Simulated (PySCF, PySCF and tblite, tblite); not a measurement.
# C3H8SeSi: a path driven as ring inversion, and NMR exchange

How fast is ring inversion in C3H8SeSi (`C1C[Se]C[SiH2]1`), and when do the exchanging lines merge?

Computed with tblite 0.8.0 (tight binding) and PySCF 2.14.0 (DFT, with response routines of our own); each step states its level. Atoms count from 0 throughout.

## (1) The molecule as given

13 atoms, charge 0, multiplicity 1; geometry from: force field or distance geometry start.

Bonds of the start (Å): C0–C1 1.51, C0–H5 1.12, C0–H6 1.12, C0–Si4 1.85, C1–H7 1.13, C1–H8 1.10, C1–Se2 1.96, C3–H10 1.12, C3–H9 1.10, C3–Si4 1.85, Se2–C3 1.95, Si4–H11 1.46, Si4–H12 1.47.

## (2) GFN2-xTB relaxation, start minimum

Job settings and geometry (Å):

```
{"job": {"xc": "GFN2-xTB", "basis": "xTB", "kind": "relax"}, "charge": 0, "multiplicity": 1}
C     -1.164500     0.436000    -0.059400
C     -1.081100    -1.026400     0.314300
Se     0.385300    -1.876800    -0.675900
C      1.587300    -0.405200    -0.252900
Si     0.554400     1.120200    -0.076700
H     -1.615100     0.531900    -1.077800
H     -1.800100     0.998500     0.664900
H     -0.860200    -1.122700     1.415500
H     -2.028400    -1.549500     0.100000
H      2.340900    -0.289000    -1.040900
H      2.085400    -0.626200     0.721200
H      0.859900     1.800500     1.183200
H      0.731800     2.009200    -1.233200
```

On the command line:

```console
> OMP_NUM_THREADS=1 python ens_run.py task.json out
```

This one command runs the whole study; its stages follow in the order run.

What it wrote:

```text
step      E/eV     max force
  0    -418.50416    1.788
  1    -418.60546    0.523
  2    -418.62533    0.339
  3    -418.64525    0.312
  4    -418.66084    0.311
  5    -418.66835    0.213
  6    -418.67150    0.114
  7    -418.67321    0.109
  8    -418.67463    0.117
  9    -418.67585    0.102
 10    -418.67663    0.070
 11    -418.67703    0.057
 12    -418.67724    0.036
 13    -418.67738    0.032
 14    -418.67749    0.026
 15    -418.67758    0.025
 16    -418.67765    0.025
 17    -418.67771    0.023
 18    -418.67776    0.024
 19    -418.67781    0.020
 20    -418.67784    0.016
 21    -418.67787    0.015
 22    -418.67788    0.011
 23    -418.67789    0.008
 24    -418.67790    0.010
 25    -418.67791    0.009
 26    -418.67792    0.009
 27    -418.67793    0.008
 28    -418.67794    0.008
 29    -418.67795    0.008
 30    -418.67796    0.010
 31    -418.67797    0.012
 32    -418.67798    0.012
 33    -418.67800    0.011
 34    -418.67801    0.010
 35    -418.67802    0.009
 36    -418.67803    0.009
 37    -418.67804    0.009
 38    -418.67804    0.008
 39    -418.67805    0.009
 40    -418.67806    0.007
 41    -418.67807    0.007
 42    -418.67807    0.007
 43    -418.67808    0.008
 44    -418.67809    0.006
 45    -418.67809    0.005
 46    -418.67809    0.004
 47    -418.67810    0.006
 48    -418.67810    0.008
 49    -418.67811    0.007
 50    -418.67811    0.008
 51    -418.67812    0.007
 52    -418.67813    0.007
 53    -418.67813    0.007
 54    -418.67814    0.007
 55    -418.67815    0.009
 56    -418.67816    0.009
 57    -418.67816    0.008
 58    -418.67817    0.008
 59    -418.67818    0.011
 60    -418.67819    0.010
 61    -418.67820    0.007
 62    -418.67821    0.009
 63    -418.67823    0.014
 64    -418.67825    0.019
 65    -418.67828    0.019
 66    -418.67830    0.009
 67    -418.67831    0.005
 68    -418.67831    0.004
 69    -418.67831    0.005
 70    -418.67831    0.004
 71    -418.67832    0.002
```

Relaxing gained 0.174 eV and moved the atoms by 0.07 Å on average (rms).

## (3) Relaxed scan, ring torsion 2 driven

Job settings and geometry (Å):

```
{"job": {"xc": "GFN2-xTB", "basis": "xTB", "coordinate": [["t", [1, 2, 3, 4], 1.0]], "kind": "drive"}, "charge": 0, "multiplicity": 1}
C     -1.193007     0.443805    -0.068009
C     -1.107476    -1.016888     0.342671
Se     0.377023    -1.886627    -0.620164
C      1.618806    -0.402360    -0.249853
Si     0.566660     1.183728    -0.062828
H     -1.614372     0.508842    -1.072670
H     -1.877948     0.969102     0.598256
H     -0.897209    -1.117997     1.410084
H     -2.013045    -1.578781     0.107890
H      2.322228    -0.362449    -1.078760
H      2.174949    -0.650375     0.653935
H      0.872493     1.825824     1.219810
H      0.766511     2.084663    -1.198090
```

What it wrote:

```text
point  coordinate     E/eV
  0    -14.100     -418.67103
  1     -0.200     -418.65768
  2     13.700     -418.63733
  3     27.600     -418.60907
```

The highest point is number 3, 1.4 kcal/mol above the first.

## (4) Relaxed scan, ring torsion 1 driven

Job settings and geometry (Å):

```
{"job": {"xc": "GFN2-xTB", "basis": "xTB", "coordinate": [["t", [0, 1, 2, 3], 1.0]], "kind": "drive"}, "charge": 0, "multiplicity": 1}
C     -1.194181     0.436743    -0.076067
C     -1.100870    -1.024012     0.332445
Se     0.392179    -1.883112    -0.626795
C      1.623234    -0.391674    -0.250029
Si     0.560660     1.187781    -0.065206
H     -1.612524     0.500426    -1.082020
H     -1.884863     0.956433     0.588716
H     -0.893465    -1.125214     1.400386
H     -2.002334    -1.590887     0.093799
H      2.329746    -0.347496    -1.076101
H      2.176705    -0.636949     0.656160
H      0.858948     1.830625     1.218746
H      0.757360     2.089966    -1.199979
```

What it wrote:

```text
point  coordinate     E/eV
  0     33.200     -418.65275
  1     19.900     -418.64545
  2      6.800     -418.62163
  3     -6.300     -418.59750
  4    -19.700     -418.58291
  5    -33.000     -418.66480
  6    -46.000     -418.67805
```

The highest point is number 4, 1.6 kcal/mol above the first.

## (5) Nudged elastic band, leg 1

Job settings and geometry (Å):

```
{"job": {"xc": "GFN2-xTB", "basis": "xTB", "kind": "neb"}, "charge": 0, "multiplicity": 1}
C     -1.193007     0.443805    -0.068009
C     -1.107476    -1.016888     0.342671
Se     0.377023    -1.886627    -0.620164
C      1.618806    -0.402360    -0.249853
Si     0.566660     1.183728    -0.062828
H     -1.614372     0.508842    -1.072670
H     -1.877948     0.969102     0.598256
H     -0.897209    -1.117997     1.410084
H     -2.013045    -1.578781     0.107890
H      2.322228    -0.362449    -1.078760
H      2.174949    -0.650375     0.653935
H      0.872493     1.825824     1.219810
H      0.766511     2.084663    -1.198090
```

What it wrote:

```text
image   E - E0 / eV
  0       0.0000
  1       0.0148
  2       0.0245
  3       0.0646
  4       0.0948
  5       0.0353
  6      -0.0000
```

The highest point is number 4, 2.2 kcal/mol above the first.

## (6) Saddle search, leg 1

Job settings and geometry (Å):

```
{"job": {"xc": "GFN2-xTB", "basis": "xTB", "kind": "saddle"}, "charge": 0, "multiplicity": 1}
C     -1.138969     0.459302    -0.028928
C     -1.154819    -1.027535     0.320403
Se     0.654258    -1.792597     0.644686
C      1.615238    -0.395849    -0.343767
Si     0.625870     1.185923     0.029985
H     -1.548702     0.595039    -1.030846
H     -1.800396     0.999349     0.647320
H     -1.708712    -1.226355     1.238679
H     -1.600794    -1.623365    -0.478214
H      1.638101    -0.664191    -1.399277
H      2.633952    -0.384024     0.035250
H      0.960356     1.671394     1.369950
H      0.824616     2.202909    -1.005240
```

What it wrote:

```text
step      E/eV     max force
  0    -418.58351   0.0085
  1    -418.58316   0.0140
  2    -418.58317   0.0010
lowest wavenumbers (cm-1): -111.2 103.7 251.4 360.2 460.3 516.6
```

Point group C1; 1 imaginary mode, 111i cm⁻¹, carried by C1, C0, H7, H8. Steps downhill from it reached both ends.

## (7) DFT refinement, start: PBE0-D3(BJ)/def2-SVP

Job settings and geometry (Å):

```
{"job": {"xc": "PBE0", "basis": "def2-SVP", "kind": "refine"}, "charge": 0, "multiplicity": 1}
C     -1.193007     0.443805    -0.068009
C     -1.107476    -1.016888     0.342671
Se     0.377023    -1.886627    -0.620164
C      1.618806    -0.402360    -0.249853
Si     0.566660     1.183728    -0.062828
H     -1.614372     0.508842    -1.072670
H     -1.877948     0.969102     0.598256
H     -0.897209    -1.117997     1.410084
H     -2.013045    -1.578781     0.107890
H      2.322228    -0.362449    -1.078760
H      2.174949    -0.650375     0.653935
H      0.872493     1.825824     1.219810
H      0.766511     2.084663    -1.198090
```

What it wrote:

```text
step      E/eV     max force
  0    -76441.49614   1.2222
  1    -76441.54532   0.2169
  2    -76441.54929   0.0337
  3    -76441.54979   0.0333
  4    -76441.54991   0.0179
  5    -76441.55005   0.0461
  6    -76441.55023   0.0278
  7    -76441.55034   0.0381
  8    -76441.55035   0.0472
  9    -76441.55025   0.0777
 10    -76441.55049   0.0213
 11    -76441.55056   0.0163
 12    -76441.55061   0.0153
 13    -76441.55062   0.0255
 14    -76441.55065   0.0083
```

It took 2.4 min on 1 thread of AMD EPYC 7B13, shared host; peak memory 0.58 GiB.

The energy fell by 0.055 eV, and the atoms moved 0.18 Å (root mean square).

DFT refinement, saddle of leg 1: PBE0-D3(BJ)/def2-SVP:

Job settings and geometry (Å):

```
{"job": {"xc": "PBE0", "basis": "def2-SVP", "kind": "refine"}, "charge": 0, "multiplicity": 1}
C     -1.137493     0.455816    -0.039457
C     -1.156940    -1.026072     0.328462
Se     0.654005    -1.803222     0.620328
C      1.616423    -0.393103    -0.348360
Si     0.625301     1.184643     0.037534
H     -1.529310     0.578673    -1.050155
H     -1.811762     1.002805     0.618330
H     -1.689928    -1.207852     1.262687
H     -1.627337    -1.628202    -0.451045
H      1.642740    -0.649915    -1.406755
H      2.633968    -0.384345     0.033582
H      0.954487     1.659597     1.382476
H      0.825847     2.211177    -0.987627
```

What it wrote:

```text
step      E/eV     max force
  0    -76441.42080   1.3653
  1    -76441.47270   0.2391
  2    -76441.47652   0.0318
  3    -76441.47676   0.0209
  4    -76441.47680   0.0070
```

It took 48 s on 1 thread of AMD EPYC 7B13, shared host; peak memory 0.58 GiB.

Relaxing gained 0.056 eV and moved the atoms by 0.03 Å on average (rms).

## (8) Shieldings, start: PBE0/pcSseg-1 in acetonitrile

Job settings and geometry (Å):

```
{"job": {"kind": "nmr", "xc": "PBE0", "basis": "pcSseg-1", "solvent": "acetonitrile", "pop": false}, "charge": 0, "multiplicity": 1}
C     -1.188316     0.423893    -0.131720
C     -1.125635    -1.001013     0.402334
Se     0.406423    -1.948767    -0.387625
C      1.623209    -0.412319    -0.316506
Si     0.560778     1.132091    -0.007629
H     -1.489612     0.418999    -1.192605
H     -1.926073     1.028664     0.422206
H     -1.025636    -1.017945     1.498783
H     -2.012441    -1.597161     0.137928
H      2.149581    -0.355357    -1.280570
H      2.370380    -0.559670     0.477137
H      0.826408     1.672387     1.362677
H      0.826547     2.216684    -1.002138
```

What it wrote:

```text
coarse grid: 49064 points
cycle   1  E = -2809.3210208372  dE = -7.079e-01  |g| = 7.147e-01  |ddm| = 3.369e+00
cycle   2  E = -2809.3155687957  dE =  5.452e-03  |g| = 5.139e-01  |ddm| = 5.545e-01
cycle   3  E = -2809.3487214660  dE = -3.315e-02  |g| = 1.548e-01  |ddm| = 4.381e-01
cycle   4  E = -2809.3543777868  dE = -5.656e-03  |g| = 2.727e-02  |ddm| = 1.554e-01
cycle   5  E = -2809.3545517505  dE = -1.740e-04  |g| = 5.780e-03  |ddm| = 2.476e-02
cycle   6  E = -2809.3545597840  dE = -8.033e-06  |g| = 1.240e-03  |ddm| = 5.731e-03
final grid: 101600 points
cycle   7  E = -2809.3545576936  dE =  6.443e-08  |g| = 1.419e-03  |ddm| = 2.603e-03
cycle   8  E = -2809.3545574755  dE =  2.181e-07  |g| = 1.697e-03  |ddm| = 2.373e-03
cycle   9  E = -2809.3545581858  dE = -7.103e-07  |g| = 6.004e-05  |ddm| = 1.279e-03
cycle  10  E = -2809.3545581864  dE = -5.934e-10  |g| = 8.226e-06  |ddm| = 5.708e-05
converged SCF energy = -2809.3545581864

GIAO shielding tensors (ppm)
atom      isotropic    diamagn.    paramagn.     s11        s22        s33       span
  0 C      167.746     251.620     -83.875    147.324    160.997    194.916     47.592
  1 C      150.515     247.001     -96.486    111.479    167.576    172.489     61.011
  2 Se    1577.195    2998.064   -1420.869   1092.524   1507.702   2131.357   1038.834
  3 C      179.622     251.850     -72.227    153.179    182.212    203.477     50.298
  4 Si     364.250     878.658    -514.407    276.529    383.384    432.838    156.308
  5 H       30.151      29.846       0.305     25.641     27.147     37.665     12.024
  6 H       29.694      28.956       0.738     24.213     26.231     38.638     14.425
  7 H       28.411      29.429      -1.019     21.509     26.878     36.846     15.337
  8 H       28.438      28.712      -0.274     21.741     26.128     37.444     15.703
  9 H       29.428      29.019       0.408     22.692     26.452     39.140     16.448
 10 H       29.231      28.997       0.234     22.040     26.408     39.245     17.205
 11 H       27.158      28.338      -1.180     23.213     24.652     33.608     10.395
 12 H       26.804      28.044      -1.241     23.030     24.293     33.088     10.059
```

It took 13 s on 1 thread of AMD EPYC 7B13, shared host; peak memory 0.87 GiB.

In short: HOMO -6.17 eV, LUMO 0.16 eV; dipole 1.91 D.

## (9) Shieldings, saddle of leg 1: PBE0/pcSseg-1 in acetonitrile

Job settings and geometry (Å):

```
{"job": {"kind": "nmr", "xc": "PBE0", "basis": "pcSseg-1", "solvent": "acetonitrile", "pop": false}, "charge": 0, "multiplicity": 1}
C     -1.145405     0.452290    -0.037281
C     -1.156573    -1.037534     0.330638
Se     0.653992    -1.782452     0.650378
C      1.609988    -0.410439    -0.357927
Si     0.616657     1.144876     0.021489
H     -1.525388     0.595339    -1.061682
H     -1.812570     1.026967     0.623781
H     -1.702692    -1.223681     1.265511
H     -1.627662    -1.641201    -0.457093
H      1.661546    -0.660781    -1.428391
H      2.632323    -0.365923     0.045893
H      0.982703     1.654121     1.377356
H      0.813081     2.248418    -0.972671
```

What it wrote:

```text
coarse grid: 49064 points
cycle   1  E = -2809.3187749201  dE = -7.091e-01  |g| = 7.156e-01  |ddm| = 3.388e+00
cycle   2  E = -2809.3134121209  dE =  5.363e-03  |g| = 5.145e-01  |ddm| = 5.656e-01
cycle   3  E = -2809.3462660027  dE = -3.285e-02  |g| = 1.547e-01  |ddm| = 4.454e-01
cycle   4  E = -2809.3518922475  dE = -5.626e-03  |g| = 2.695e-02  |ddm| = 1.581e-01
cycle   5  E = -2809.3520650522  dE = -1.728e-04  |g| = 5.724e-03  |ddm| = 2.518e-02
cycle   6  E = -2809.3520729447  dE = -7.893e-06  |g| = 1.232e-03  |ddm| = 5.722e-03
final grid: 101600 points
cycle   7  E = -2809.3520794993  dE =  8.260e-08  |g| = 1.419e-03  |ddm| = 2.716e-03
cycle   8  E = -2809.3520792727  dE =  2.265e-07  |g| = 1.706e-03  |ddm| = 2.463e-03
cycle   9  E = -2809.3520799978  dE = -7.250e-07  |g| = 6.323e-05  |ddm| = 1.335e-03
cycle  10  E = -2809.3520799984  dE = -6.030e-10  |g| = 1.023e-05  |ddm| = 5.690e-05
converged SCF energy = -2809.3520799984

GIAO shielding tensors (ppm)
atom      isotropic    diamagn.    paramagn.     s11        s22        s33       span
  0 C      175.352     251.862     -76.510    147.289    176.625    202.141     54.852
  1 C      154.181     243.777     -89.596    107.876    175.513    179.155     71.279
  2 Se    1610.402    2999.037   -1388.634   1044.527   1638.130   2148.551   1104.024
  3 C      174.450     252.197     -77.748    152.582    178.436    192.332     39.749
  4 Si     365.246     878.446    -513.200    270.611    392.461    432.667    162.056
  5 H       30.042      29.877       0.165     24.266     27.245     38.617     14.351
  6 H       29.811      29.081       0.730     24.287     26.913     38.234     13.947
  7 H       28.323      28.540      -0.217     21.419     26.773     36.777     15.357
  8 H       28.166      28.599      -0.433     20.170     27.285     37.043     16.873
  9 H       29.274      29.488      -0.214     22.328     26.206     39.289     16.962
 10 H       29.534      28.859       0.675     23.402     26.119     39.081     15.679
 11 H       27.287      28.149      -0.862     23.639     24.619     33.604      9.964
 12 H       26.554      27.933      -1.380     22.594     23.820     33.247     10.653
```

Wall time 19 s (1 thread of AMD EPYC 7B13, shared host); peak memory 0.8 GiB.

In short: HOMO -6.16 eV, LUMO 0.21 eV; dipole 2.16 D.

Orbitals, density, ELF and potential are computed afterwards from the orbital file.

Frontier orbitals at PBE0/pcSseg-1, with the share of their density that lies nearest to each atom:

| orbital | energy (eV) | lies on |
| --- | --- | --- |
| HOMO | -6.16 | Se2 78 % |
| LUMO | 0.21 | Se2 41 %; C3 11 %; C1 8 % |

ELF in a plane through or near 5 of the atoms.

Ten even steps from ' ' (0.00) to '@' (0.99):
```
                                                        
                                                        
                                                        
              ..--==--..                                
            ..++######--..      ..==++--..              
            ::**%%%%%%++--......==%%@@@@**              
            ..++####==....++##++##@@@@@@%%::            
              ::==..--##==**@@**==%%@@%%++              
              ::::..==****++@@==..==**--..              
              ::++**==....++######%%##::..              
          --==****%%%%%%++..  ++##==::++++::..          
        --@@@@@@%%::::##**::::************::..          
        ++@@@@@@@@----%%##====##%%====**++..            
        --@@@@@@%%****##++::..==**==----::              
          ::==--::..::++==::::++##--..                  
                    ::**%%####%%%%==..                  
                    ::**%%@@@@@@%%++::                  
                    ..++##%%%%%%##==..                  
                      ..::====--::                      
                                                        
```
The map spans 9.9 Å across and 9.0 Å up, centred on the molecule. Atoms in the plane (x, y in Å): C0 (0.9, 0.8), C1 (1.4, -0.6), C3 (-1.5, -0.9), Si4 (-0.9, 0.9), H10 (-2.4, -1.1).

On the surface of density 0.002 e/bohr³ the electrostatic potential runs from -1.24 V near Se2 to 1.03 V near H12.

## (10) Barriers, rates and exchange

Job settings and geometry (Å):

```
{"job": {"smiles": "C1C[Se]C[SiH2]1", "charge": 0, "mult": 1, "motion": "ring", "what": "5-membered ring", "atoms": [0, 1, 2, 3, 4], "ring": [0, 1, 2, 3, 4], "study": "path", "level": {"kind": "nmr", "xc": "PBE0", "basis": "pcSseg-1", "solvent": "acetonitrile"}, "fields": [100, 200, 250], "first": 2, "seed": 670, "refine": {"xc": "PBE0", "basis": "def2-SVP"}, "kind": "path"}, "charge": 0, "multiplicity": 1}
C     -1.193007     0.443805    -0.068009
C     -1.107476    -1.016888     0.342671
Se     0.377023    -1.886627    -0.620164
C      1.618806    -0.402360    -0.249853
Si     0.566660     1.183728    -0.062828
H     -1.614372     0.508842    -1.072670
H     -1.877948     0.969102     0.598256
H     -0.897209    -1.117997     1.410084
H     -2.013045    -1.578781     0.107890
H      2.322228    -0.362449    -1.078760
H      2.174949    -0.650375     0.653935
H      0.872493     1.825824     1.219810
H      0.766511     2.084663    -1.198090
```

What it wrote:

```text
stationary points (kcal/mol above the start)
  n  kind          group   xTB      DFT    lowest mode
  0  minimum      C1       0.00     0.00      57.1
  1  saddle       C1       2.19     1.58    -111.2
  2  minimum      C1      -0.00     0.00      57.0

GFN2-xTB energies: T/K, barrier G, reaction G (kcal/mol), k forward, k back (1/s)
 150.00     2.18     0.00   4.15e+09   4.15e+09
 200.00     2.25     0.00   2.88e+10   2.88e+10
 250.00     2.34     0.00   9.38e+10   9.39e+10
 298.15     2.44     0.00   2.04e+11   2.04e+11
 350.00     2.55     0.00   3.73e+11   3.73e+11
 400.00     2.67     0.00   5.78e+11   5.79e+11
 500.00     2.94     0.00   1.08e+12   1.08e+12

PBE0-D3(BJ)/def2-SVP energies: T/K, barrier G, reaction G (kcal/mol), k forward, k back (1/s)
 150.00     1.69     0.00   2.15e+10   2.16e+10
 200.00     1.76     0.00    9.9e+10   9.92e+10
 250.00     1.85     0.00   2.52e+11   2.53e+11
 298.15     1.94     0.00   4.67e+11   4.67e+11
 350.00     2.06     0.00   7.55e+11   7.56e+11
 400.00     2.18     0.00   1.07e+12   1.07e+12
 500.00     2.45     0.00   1.77e+12   1.78e+12

PBE0/pcSseg-1 + D3(BJ), IEF-PCM acetonitrile energies: T/K, barrier G, reaction G (kcal/mol), k forward, k back (1/s)
 150.00     1.56     0.00    3.3e+10    3.3e+10
 200.00     1.64     0.00   1.36e+11   1.36e+11
 250.00     1.72     0.00   3.25e+11   3.26e+11
 298.15     1.82     0.00   5.78e+11   5.78e+11
 350.00     1.93     0.00   9.06e+11   9.07e+11
 400.00     2.05     0.00   1.26e+12   1.26e+12
 500.00     2.32     0.00   2.02e+12   2.02e+12
```

Barriers by level (kcal/mol; entropies in cal/(mol K)). Zero-point and thermal terms come from xTB in every row. ΔG‡ leaves symmetry out; the rate counts equivalent paths (a factor of 2); effective ΔG‡, where given, is the barrier that would give that rate by Eyring's equation alone:

| level | ΔE‡ | with zero-point | ΔH‡ | ΔS‡ | ΔG‡ (298 K) | ΔE of reaction | k at 298 K (1/s) | effective ΔG‡ |
| --- | --- | --- | --- | --- | --- | --- | --- | --- |
| GFN2-xTB | 2.19 | 2.07 | 1.65 | -2.6 | 2.44 | 0.00 | 2e+11 | 2.03 |
| PBE0-D3(BJ)/def2-SVP | 1.70 | 1.58 | 1.16 | -2.6 | 1.94 | 0.00 | 4.7e+11 | 1.53 |
| PBE0/pcSseg-1 + D3(BJ), IEF-PCM acetonitrile | 1.58 | 1.45 | 1.04 | -2.6 | 1.82 | 0.00 | 5.8e+11 | 1.41 |

Sites that the driver pairs across this motion, and where their lines would merge (no couplings; faster rotations or exchange between molecules can average them sooner):

| nucleus | sites: shielding (ppm) | proton frequency (MHz) | spread (Hz) | coalescence (K) | lines at 298 K |
| --- | --- | --- | --- | --- | --- |
| $^{1}$H | H5: 30.15; H6: 29.69 | 100 | 46 | below 40 | 1 |
| $^{1}$H | H5: 30.15; H6: 29.69 | 200 | 91 | below 40 | 1 |
| $^{1}$H | H5: 30.15; H6: 29.69 | 250 | 114 | below 40 | 1 |
| $^{1}$H | H11: 27.16; H12: 26.80 | 100 | 35 | below 40 | 1 |
| $^{1}$H | H11: 27.16; H12: 26.80 | 200 | 71 | below 40 | 1 |
| $^{1}$H | H11: 27.16; H12: 26.80 | 250 | 88 | below 40 | 1 |
| $^{1}$H | H9: 29.43; H10: 29.23 | 100 | 20 | below 40 | 1 |
| $^{1}$H | H9: 29.43; H10: 29.23 | 200 | 39 | below 40 | 1 |
| $^{1}$H | H9: 29.43; H10: 29.23 | 250 | 49 | below 40 | 1 |

(Continued in part 2 of 2.)
